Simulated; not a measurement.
# In2S: a trial structure relaxed

Aim: relax In2S from this start, ThCu2 type (P6/mmm, No. 191), and see where it ends.

Program: an electronic-structure code. Level of theory: DFT PBE, scalar-relativistic, plane waves, PAW. These are calculated values, not measurements.

## (1) The system as given

Symmetry: P6/mmm, No. 191, hexagonal system. The conventional cell has a = 4.620 Å, b = 4.620 Å, c = 3.648 Å, α = 90.00°, β = 90.00°, γ = 120.00°. In (site symmetry -6m2) has 3 In at 2.67 Å and 6 S at 3.23 Å as nearest neighbours. Around S (site symmetry 6/mmm) lie 12 In at 3.23 Å.

Structure file:

```
In S
1.0
     4.62045    0.00000    0.00000
    -2.31023    4.00143    0.00000
     0.00000    0.00000    3.64773
In S
2 1
Direct
  0.33333 0.66667 0.50000
  0.66667 0.33333 0.50000
  0.00000 0.00000 0.00000
```

## (2) Quick check of gap, pressure and forces

input.yaml reads:

```yaml
crystal:
  lattice:
    - [4.6204525691, 0.0, 0.0]
    - [-2.3102262845, 4.0014293018, 0.0]
    - [0.0, 0.0, 3.6477260791]
  atoms:
    - { symbol: In, position: [0.3333333333, 0.6666666667, 0.5] }
    - { symbol: In, position: [0.6666666667, 0.3333333333, 0.5] }
    - { symbol: S, position: [0.0, 0.0, 0.0] }
basis:
  ecutwfc: 420
kpoints:
  mp_grid: { grid: [6, 6, 6] }
hamiltonian:
  xc: pbe
scf:
  occupations: { method: gaussian, width: 0.1 }
  lower_state_search: "off"
output:
  forces: true
  stress: true
  eigenvalues: true
```

Launch:

```bash
dft run input.yaml --threads 1 --pin off --max-ram 2560MiB --backend cpu --events-out ev --progress --plain --runs-dir out
```

Output, cut to the lines that bear on the results:

```text
[...]
SCF converged after 6 iterations
Free energy (F): -12096.984257 eV
[...]
E sigma→0 (E₀):  -12096.981965 eV
Entropy (-TS):   -0.004583 eV (-1.528 meV/atom)
Fermi energy:    9.828878 eV
[...]
--- Forces (eV/Å), atoms counted from 1 ---
  atom   1  In    -0.00000000    -0.00000000     0.00000000
  atom   2  In     0.00000000     0.00000000     0.00000000
  atom   3  S      0.00000000     0.00000000     0.00000000
[...]
--- Stress (GPa, compression-positive) ---
       13.206747      -0.000000       0.000000
       -0.000000      13.206747       0.000000
        0.000000       0.000000       5.731292
  P = ⅓ Tr σ = 10.7149 GPa (107.149 kbar)
--- Band table (eV; the first three rows and the last of 28) ---
  k-point 0: bands = ["-5.3437", "-5.1669", "-5.1669", "-5.0385", "-5.0385", "-4.7980", "-4.7980", "-4.6468", "-4.6149", "-4.6149", "-3.0290", "3.1287", "7.3243", "7.3243", "8.2579", "9.9171", "9.9171", "10.5578", "14.7407", "14.8125"]
[...]
```

Run time: 5 s. Hardware: 1 thread of Intel Xeon Platinum 8259CL at 2.50GHz (Skylake/Cascade Lake), shared host; peak memory 0.39 GiB.

Read-out: pressure 10.7 GPa, largest force 0.00 eV/Å, gap on this mesh none (metal). With stress or forces this large, a rough relaxation on a coarse mesh goes ahead of the careful one.

## (3) Coarse relaxation

Edit input.yaml of step 2 so:

```diff
@@ -22 +22,6 @@
   eigenvalues: true
+relax:
+  adjacent_minimum: "off"
+  f_tol: 0.04
+  max_steps: 70
+  cell: { stress_tol: 0.4 }
```

Launch:

```bash
dft run input.yaml --threads 1 --pin off --max-ram 2560MiB --backend cpu --events-out ev --progress --plain --runs-dir out
```

Output:

```text
Warning: RAYON_NUM_THREADS=1 ignored (pool sized by the plan → 1); use --threads N
Engine: dft, x86_64-unknown-linux-gnu
Pseudopotentials: kind: paw
Pseudopotential: In, paw, valence charge 13, recommended cutoff 420 eV (normal), In.paw
Pseudopotential: S, paw, valence charge 6, recommended cutoff 420 eV (normal), S.paw
Functional definition: PBE
  parameter kappa = 0.804
  parameter beta = 0.06672455060314922
  exchange = pbe_x(kappa = kappa, mu = beta*pi^2/3)
  correlation = pbe_c(beta = beta)
Crystal: 3 atoms, lattice volume = 67.441 Å³
Basis set: ecut = 420 eV, 1339 PW (Γ), exchange–correlation on 64×64×50 points (8 copies of the dense FFT grid, shifted against one another)
Bands: 20, of which v1, the nominal top of the filled ones, is band 16 counted from 1 (15 counted from 0)
Symmetry: 24 space group operations
Space group: P6/mmm (ITA 191), of the structure as read, at distance tolerance 4.1e-5 Å
k-points: 28 of 216
Non-local potential: In, projectors of the file, l = 0: 2, l = 1: 2, l = 2: 2, l = 3: 2
Non-local potential: S, projectors of the file, l = 0: 2, l = 1: 2, l = 2: 2
PAW form: soft (Blöchl's): semilocal exchange-correlation on the pseudo side does not see the compensation charge
PAW one-centre angular grid: In, 590 points (default); XC on 64 Gauss nodes
PAW one-centre angular grid: S, 110 points (default); XC on 64 Gauss nodes
Initial density: superposition of atomic densities (neutral atoms: chi_scale 0, normalization atom), corrected by the library's trained network
Initial wavefunctions: pseudopotential atomic-orbital guess
Functional: x = pbe(κ = 0.804, μ = 0.2195149727645171), c = pbe(β = 0.06672455060314922)
SCF iter   1: F=—  HF=-12096.988681 eV  |F-HF|=—  |Δ(HF+E_count)|=         —  Δρ=4.29e-3  dr2=2.19e-2  ethr=1.77e-3  ⟨swp⟩=6.0  Hψ=2793  notcnv=0
preconditioner: auto → Resta (q_TF=auto, 2.410 Å⁻¹)  ε∞=4.2  [insulator: Δε(μ)=0.105 eV  Ē_g=14.227 eV  σ=0.100 eV  W_gap=0.50  n_scr=20 (ndim 8)  ℏωp=25.6 eV  f_vac=0.000  D(μ)=0.86/eV (n_scr^D=0)  ε∞_Penn≈4.2]
SCF iter   2: F=—  HF=-12096.984995 eV  |F-HF|=—  |Δ(HF+E_count)|=   3.69e-3  Δρ=2.57e-3  dr2=7.02e-3  ethr=6.86e-5  ⟨swp⟩=1.0  Hψ=800  notcnv=0
SCF iter   3: F=—  HF=-12096.984309 eV  |F-HF|=—  |Δ(HF+E_count)|=   6.86e-4  Δρ=5.78e-4  dr2=2.37e-4  ethr=2.19e-5  ⟨swp⟩=2.0  Hψ=623  notcnv=0
SCF iter   4: F=—  HF=-12096.984235 eV  |F-HF|=—  |Δ(HF+E_count)|=   7.47e-5  Δρ=1.84e-4  dr2=2.66e-5  ethr=7.41e-7  ⟨swp⟩=2.3  Hψ=902  notcnv=0
SCF iter   5: F=—  HF=-12096.984257 eV  |F-HF|=—  |Δ(HF+E_count)|=   2.24e-5  Δρ=3.97e-5  dr2=1.09e-6  ethr=8.31e-8  ⟨swp⟩=2.2  Hψ=1002  notcnv=0
SCF iter   6: F=-12096.984257 eV  HF=-12096.984257 eV  |F-HF|=3.34e-8  |Δ(HF+E_count)|=   3.28e-7  Δρ=9.82e-6  dr2=6.14e-8  ethr=3.13e-10  ⟨swp⟩=6.8  Hψ=2816  notcnv=0
SCF 1 converged in 6 iterations: F = -12096.984257 eV  dr2 = 6.14e-8
relax step   1: F+E_penalty+E_count = -12096.98425665 eV  Δ(F+E_penalty+E_count) = +0.000e0 eV  max|allowed force component| = 2.159e-16 eV/Å  Δτ_max = 0.0000 Å  P = +10.715 GPa  Ω = 67.441 Å³  (6 SCF iters, dr2 threshold 1.00e-7 eV, accepted)
Crystal: 3 atoms, lattice volume = 75.790 Å³
Basis set: ecut = 420 eV, 1483 PW (Γ), exchange–correlation on 64×64×50 points (8 copies of the dense FFT grid, shifted against one another)
Initial density: handed on by an earlier stage of this run
Initial wavefunctions: those handed on with the density
iter 1 solved again at ethr=9.28e-5 eV; its pass at ethr=3.10e-3 eV (dr2=2.97e-2 eV) is discarded
SCF iter   1: F=—  HF=-12097.342589 eV  |F-HF|=—  |Δ(HF+E_count)|=         —  Δρ=4.25e-3  dr2=2.96e-2  ethr=9.28e-5  ⟨swp⟩=1.5  Hψ=3683  notcnv=0
preconditioner: auto → Kerker (q_TF=auto, 2.363 Å⁻¹)  [metal: Δε(μ)=0.035 eV  Ē_g=13.769 eV  σ=0.100 eV  W_gap=0.19  n_scr=20 (ndim 8)  ℏωp=24.1 eV  f_vac=0.000  D(μ)=0.45/eV (n_scr^D=0)]
SCF iter   2: F=—  HF=-12097.338079 eV  |F-HF|=—  |Δ(HF+E_count)|=   4.51e-3  Δρ=2.36e-3  dr2=8.11e-3  ethr=9.26e-5  ⟨swp⟩=1.1  Hψ=563  notcnv=0
SCF iter   3: F=—  HF=-12097.336614 eV  |F-HF|=—  |Δ(HF+E_count)|=   1.46e-3  Δρ=7.40e-4  dr2=8.65e-4  ethr=2.53e-5  ⟨swp⟩=1.0  Hψ=560  notcnv=0
SCF iter   4: F=—  HF=-12097.336504 eV  |F-HF|=—  |Δ(HF+E_count)|=   1.10e-4  Δρ=1.89e-4  dr2=3.91e-5  ethr=2.70e-6  ⟨swp⟩=2.0  Hψ=685  notcnv=0
SCF iter   5: F=—  HF=-12097.336557 eV  |F-HF|=—  |Δ(HF+E_count)|=   5.23e-5  Δρ=4.68e-5  dr2=2.25e-6  ethr=1.22e-7  ⟨swp⟩=2.0  Hψ=727  notcnv=0
SCF iter   6: F=-12097.336557 eV  HF=-12097.336557 eV  |F-HF|=4.80e-8  |Δ(HF+E_count)|=   2.41e-7  Δρ=1.73e-5  dr2=2.64e-7  ethr=9.37e-10  ⟨swp⟩=7.0  Hψ=2809  notcnv=0
SCF 2 converged in 6 iterations: F = -12097.336557 eV  dr2 = 2.64e-7
relax step   2: F+E_penalty+E_count = -12097.33655695 eV  Δ(F+E_penalty+E_count) = -3.523e-1 eV  max|allowed force component| = 7.401e-17 eV/Å  Δτ_max = 0.0000 Å  P = +2.558 GPa  Ω = 75.790 Å³  energy of the carried Pulay correction = -2.215e-3 eV  (6 SCF iters, dr2 threshold 3.00e-7 eV, accepted)
Crystal: 3 atoms, lattice volume = 78.859 Å³
Basis set: ecut = 420 eV, 1567 PW (Γ), exchange–correlation on 64×64×50 points (8 copies of the dense FFT grid, shifted against one another)
iter 1 solved again at ethr=6.26e-6 eV; its pass at ethr=3.10e-3 eV (dr2=2.00e-3 eV) is discarded
SCF iter   1: F=—  HF=-12097.369666 eV  |F-HF|=—  |Δ(HF+E_count)|=         —  Δρ=1.17e-3  dr2=2.08e-3  ethr=6.26e-6  ⟨swp⟩=2.4  Hψ=3645  notcnv=0
preconditioner: auto → Kerker (q_TF=auto, 2.348 Å⁻¹)  [metal: Δε(μ)=0.100 eV  Ē_g=13.638 eV  σ=0.100 eV  W_gap=0.44  n_scr=20 (ndim 8)  ℏωp=23.7 eV  f_vac=0.000  D(μ)=0.44/eV (n_scr^D=0)]
SCF iter   2: F=—  HF=-12097.369401 eV  |F-HF|=—  |Δ(HF+E_count)|=   2.65e-4  Δρ=6.83e-4  dr2=6.07e-4  ethr=6.26e-6  ⟨swp⟩=1.1  Hψ=563  notcnv=0
SCF iter   3: F=—  HF=-12097.369311 eV  |F-HF|=—  |Δ(HF+E_count)|=   9.05e-5  Δρ=2.09e-4  dr2=7.01e-5  ethr=1.90e-6  ⟨swp⟩=1.0  Hψ=560  notcnv=0
SCF iter   4: F=—  HF=-12097.369363 eV  |F-HF|=—  |Δ(HF+E_count)|=   5.20e-5  Δρ=5.54e-5  dr2=3.60e-6  ethr=2.19e-7  ⟨swp⟩=2.1  Hψ=648  notcnv=0
SCF iter   5: F=-12097.369363 eV  HF=-12097.369363 eV  |F-HF|=6.62e-9  |Δ(HF+E_count)|=   4.54e-7  Δρ=1.19e-5  dr2=1.45e-7  ethr=9.37e-10  ⟨swp⟩=3.1  Hψ=2341  notcnv=0
SCF 3 converged in 5 iterations: F = -12097.369363 eV  dr2 = 1.45e-7
relax step   3: F+E_penalty+E_count = -12097.36936318 eV  Δ(F+E_penalty+E_count) = -3.281e-2 eV  max|allowed force component| = 1.049e-16 eV/Å  Δτ_max = 0.0000 Å  P = +0.761 GPa  Ω = 78.859 Å³  energy of the carried Pulay correction = -2.929e-3 eV  (5 SCF iters, dr2 threshold 3.00e-7 eV, accepted)
Crystal: 3 atoms, lattice volume = 80.334 Å³
iter 1 solved again at ethr=2.78e-6 eV; its pass at ethr=3.10e-3 eV (dr2=8.91e-4 eV) is discarded
SCF iter   1: F=—  HF=-12097.373816 eV  |F-HF|=—  |Δ(HF+E_count)|=         —  Δρ=8.40e-4  dr2=9.70e-4  ethr=2.78e-6  ⟨swp⟩=2.0  Hψ=3612  notcnv=0
preconditioner: auto → Kerker (q_TF=auto, 2.340 Å⁻¹)  [metal: Δε(μ)=0.086 eV  Ē_g=13.569 eV  σ=0.100 eV  W_gap=0.43  n_scr=20 (ndim 8)  ℏωp=23.4 eV  f_vac=0.000  D(μ)=0.40/eV (n_scr^D=0)]
SCF iter   2: F=—  HF=-12097.373695 eV  |F-HF|=—  |Δ(HF+E_count)|=   1.21e-4  Δρ=5.07e-4  dr2=3.19e-4  ethr=2.78e-6  ⟨swp⟩=1.0  Hψ=560  notcnv=0
SCF iter   3: F=—  HF=-12097.373639 eV  |F-HF|=—  |Δ(HF+E_count)|=   5.57e-5  Δρ=1.43e-4  dr2=3.32e-5  ethr=9.98e-7  ⟨swp⟩=1.0  Hψ=561  notcnv=0
SCF iter   4: F=—  HF=-12097.373718 eV  |F-HF|=—  |Δ(HF+E_count)|=   7.84e-5  Δρ=4.22e-5  dr2=1.96e-6  ethr=1.04e-7  ⟨swp⟩=2.0  Hψ=625  notcnv=0
SCF iter   5: F=-12097.373718 eV  HF=-12097.373718 eV  |F-HF|=1.93e-8  |Δ(HF+E_count)|=   3.53e-7  Δρ=1.07e-5  dr2=1.14e-7  ethr=9.37e-10  ⟨swp⟩=6.3  Hψ=2693  notcnv=0
SCF 4 converged in 5 iterations: F = -12097.373718 eV  dr2 = 1.14e-7
relax step   4: F+E_penalty+E_count = -12097.37371793 eV  Δ(F+E_penalty+E_count) = -4.355e-3 eV  max|allowed force component| = 2.282e-16 eV/Å  Δτ_max = 0.0000 Å  P = -0.040 GPa  Ω = 80.334 Å³  energy of the carried Pulay correction = -3.277e-3 eV  (5 SCF iters, dr2 threshold 3.00e-7 eV, accepted)
Basis set: ecut = 420 eV, 1567 PW (Γ), exchange–correlation on 72×72×54 points (8 copies of the dense FFT grid, shifted against one another)
Initial wavefunctions: pseudopotential atomic-orbital guess (no wavefunctions were taken with the density)
iter 1 solved again at ethr=3.60e-7 eV; its pass at ethr=3.10e-3 eV (dr2=1.15e-4 eV) is discarded
SCF iter   1: F=—  HF=-12097.375850 eV  |F-HF|=—  |Δ(HF+E_count)|=         —  Δρ=1.93e-4  dr2=6.08e-6  ethr=3.60e-7  ⟨swp⟩=2.5  Hψ=4028  notcnv=0
preconditioner: auto → Kerker (q_TF=auto, 2.340 Å⁻¹)  [metal: Δε(μ)=0.100 eV  Ē_g=13.568 eV  σ=0.100 eV  W_gap=0.50  n_scr=20 (ndim 8)  ℏωp=23.4 eV  f_vac=0.000  D(μ)=0.38/eV (n_scr^D=0)]
SCF iter   2: F=—  HF=-12097.375879 eV  |F-HF|=—  |Δ(HF+E_count)|=   2.87e-5  Δρ=8.92e-5  dr2=1.08e-6  ethr=1.90e-8  ⟨swp⟩=2.0  Hψ=848  notcnv=0
SCF iter   3: F=—  HF=-12097.375880 eV  |F-HF|=—  |Δ(HF+E_count)|=   5.96e-7  Δρ=2.31e-5  dr2=1.38e-7  ethr=3.36e-9  ⟨swp⟩=2.0  Hψ=956  notcnv=0
SCF iter   4: F=—  HF=-12097.375880 eV  |F-HF|=—  |Δ(HF+E_count)|=   1.61e-7  Δρ=1.68e-6  dr2=4.61e-9  ethr=4.32e-10  ⟨swp⟩=3.0  Hψ=1048  notcnv=0
SCF iter   5: F=-12097.375880 eV  HF=-12097.375880 eV  |F-HF|=1.75e-10  |Δ(HF+E_count)|=  5.09e-10  Δρ=7.86e-7  dr2=8.83e-10  ethr=6.00e-12  ⟨swp⟩=4.3  Hψ=1820  notcnv=0
SCF 5 converged in 5 iterations: F = -12097.375880 eV  dr2 = 8.83e-10
relax step   5: F+E_penalty+E_count = -12097.37587989 eV  Δ(F+E_penalty+E_count) = -2.162e-3 eV  max|allowed force component| = 2.899e-16 eV/Å  Δτ_max = 0.0000 Å  P = -0.052 GPa  Ω = 80.334 Å³  stress off target by 8.02e-2 GPa  SCF on the basis re-selected at this cell (its energy is not comparable with the rows above)  (5 SCF iters)
basis re-selected at this cell: Δ(F+E_penalty+E_count) = -2.162e-3 eV, ΔP = -0.012 GPa vs the last step (what re-selecting the basis moved, of the pressure what is left beyond the Pulay correction that the steps carried, after the strain that the cell walked since its last selection, with what the two solves' SCF thresholds leave and, on support functions, any second-order correction that the steps lacked; it is no measure of the basis error at this ecutwfc). The dense FFT grid was sized anew with the basis: this SCF ran on 36×36×27 points, the steps before it on 32×32×25, so part of this shift can come from that change (see relax.cell in the input reference). This SCF's stress stands 8.02e-2 GPa from its target on what of the cell is left free (relax.cell.stress_tol is 4.00e-1 GPa) and its largest allowed force component is 2.90e-16 eV/Å (relax.f_tol is 4.00e-2 eV/Å): within both
SCF converged after 5 iterations
Free energy (F): -12097.375880 eV
Harris-Foulkes:  -12097.375880 eV  (|F-HF|=1.75e-10)
Internal energy: -12097.373982 eV  (E = F + TS)
E sigma→0 (E₀):  -12097.374931 eV
Entropy (-TS):   -0.001898 eV (-0.633 meV/atom)
Fermi energy:    7.444946 eV
--- Per-component energies (eV) ---
  E_band       = -104.809676
  E_kinetic    = 584.215549
  E_local      = -2575.177952  (includes V_loc(G=0)·N_el)
  E_nonlocal   = 760.732137
  E_hartree    = 1004.753794
  E_xc         = -527.934907
  E_vxc        = -285.473367  (∫ρ·V_xc dr)
  E_paw        = -8901.936218  (= ΣΔE_a)
  E_vpaw       = -598.613591  (= ΣTr[D̂ρ^β])
  E_aug_tail   = 0.000054  (compensation charges beyond the density's cutoff)
  E_ewald      = -2442.026439
  E_smearing   = -0.001898  (= −TS)
  E_closure    = -0.000000  (closes the sum)
  Σ components = -12097.375880   (vs F -12097.375880, Δ=0.00e0)
--- Forces (eV/Å), atoms counted from 1 ---
  atom   1  In    -0.00000000     0.00000000     0.00000000
  atom   2  In     0.00000000    -0.00000000     0.00000000
  atom   3  S      0.00000000    -0.00000000     0.00000000
  max |Σ_I F_I| component: 1.85e-17 eV/Å
--- Stress (GPa, compression-positive) ---
       -0.080192       0.000000       0.000000
       -0.000000      -0.080192       0.000000
        0.000000       0.000000       0.004525
  P = ⅓ Tr σ = -0.0520 GPa (-0.520 kbar)
--- Band table (eV; the first three rows and the last of 28) ---
  k-point 0: bands = ["-7.3927", "-7.2764", "-7.2764", "-7.1920", "-7.1920", "-7.0268", "-7.0268", "-6.9882", "-6.9506", "-6.9506", "-4.4023", "0.9346", "5.4529", "5.4529", "6.6610", "7.0183", "7.5509", "7.5509", "12.1069", "12.9222"]
  k-point 1: bands = ["-7.3712", "-7.2754", "-7.2754", "-7.2041", "-7.2041", "-7.0249", "-7.0249", "-6.9592", "-6.9579", "-6.9579", "-4.2655", "0.9140", "5.5983", "5.5983", "6.2009", "7.2806", "7.8054", "7.8054", "10.2681", "13.4970"]
  k-point 2: bands = ["-7.3284", "-7.2732", "-7.2732", "-7.2283", "-7.2283", "-7.0206", "-7.0206", "-6.9731", "-6.9731", "-6.9008", "-3.9551", "0.7727", "5.8321", "5.9341", "5.9341", "8.0487", "8.1147", "8.4390", "8.4390", "12.1235"]
  k-point 27: bands = ["-7.5330", "-7.3264", "-7.3264", "-7.3115", "-7.1187", "-7.1187", "-6.9384", "-6.8924", "-6.8924", "-6.7124", "-3.5715", "3.1462", "3.1462", "3.9663", "4.7957", "4.7957", "9.5837", "9.5837", "9.6329", "13.2061"]
--- Relaxed structure (4 steps of the walk, 4 accepted, 1 SCFs on fresh bases) ---
  F+E_penalty+E_count = -12097.37587989 eV   max|allowed force component| = 2.899e-16 eV/Å   (the final SCF, on the basis selected at the relaxed cell)
  cell:  # Å, volume = 80.3340 Å³
    - [4.972757086625393, -3.1068606708771885e-11, 0.0]
    - [-2.4863785432857903, 4.306533963882219, 0.0]
    - [0.0, 0.0, 3.7512340732023013]
  atoms:
    - { symbol: In, position: [0.3333333333333333, 0.6666666666666666, 0.49999999999999994] }
    - { symbol: In, position: [0.6666666666666666, 0.3333333333333333, 0.49999999999999994] }
    - { symbol: S, position: [3.487808691942389e-35, 8.422933778063544e-35, 0.0] }
```

It took 25 s on 1 thread of Intel Xeon Platinum 8259CL at 2.50GHz (Skylake/Cascade Lake), shared host; peak memory 0.43 GiB.

The steps of the relaxation:

```
step  E - E(step 1) (eV/cell)  largest force component (eV/Å)  pressure (GPa)  volume (Å³)
   1                   0.0000                          0.0000           10.71        67.44
   2                  -0.3523                          0.0000            2.56        75.79
   3                  -0.3851                          0.0000            0.76        78.86
   4                  -0.3895                          0.0000           -0.04        80.33
   5                  -0.3916                          0.0000           -0.05        80.33
```

Step 1 is the start. Step 5 repeats the geometry before it on a plane-wave basis chosen anew for that cell, so its energy need not be comparable with the rows above.

|  | before | after | change |
| --- | --- | --- | --- |
| a (Å) | 4.620 | 4.973 | +7.6 % |
| b (Å) | 4.620 | 4.973 | +7.6 % |
| c (Å) | 3.648 | 3.751 | +2.8 % |
| volume (Å³/atom) | 22.48 | 26.78 | +19.1 % |
| shortest distance (Å) | 2.668 | 2.871 | +7.6 % |
| space group (0.01 Å) | P6/mmm | P6/mmm | same |


The run keeps the 24 symmetry operations of the start, so it could not have lowered the symmetry.

[end of part 1 of 2]
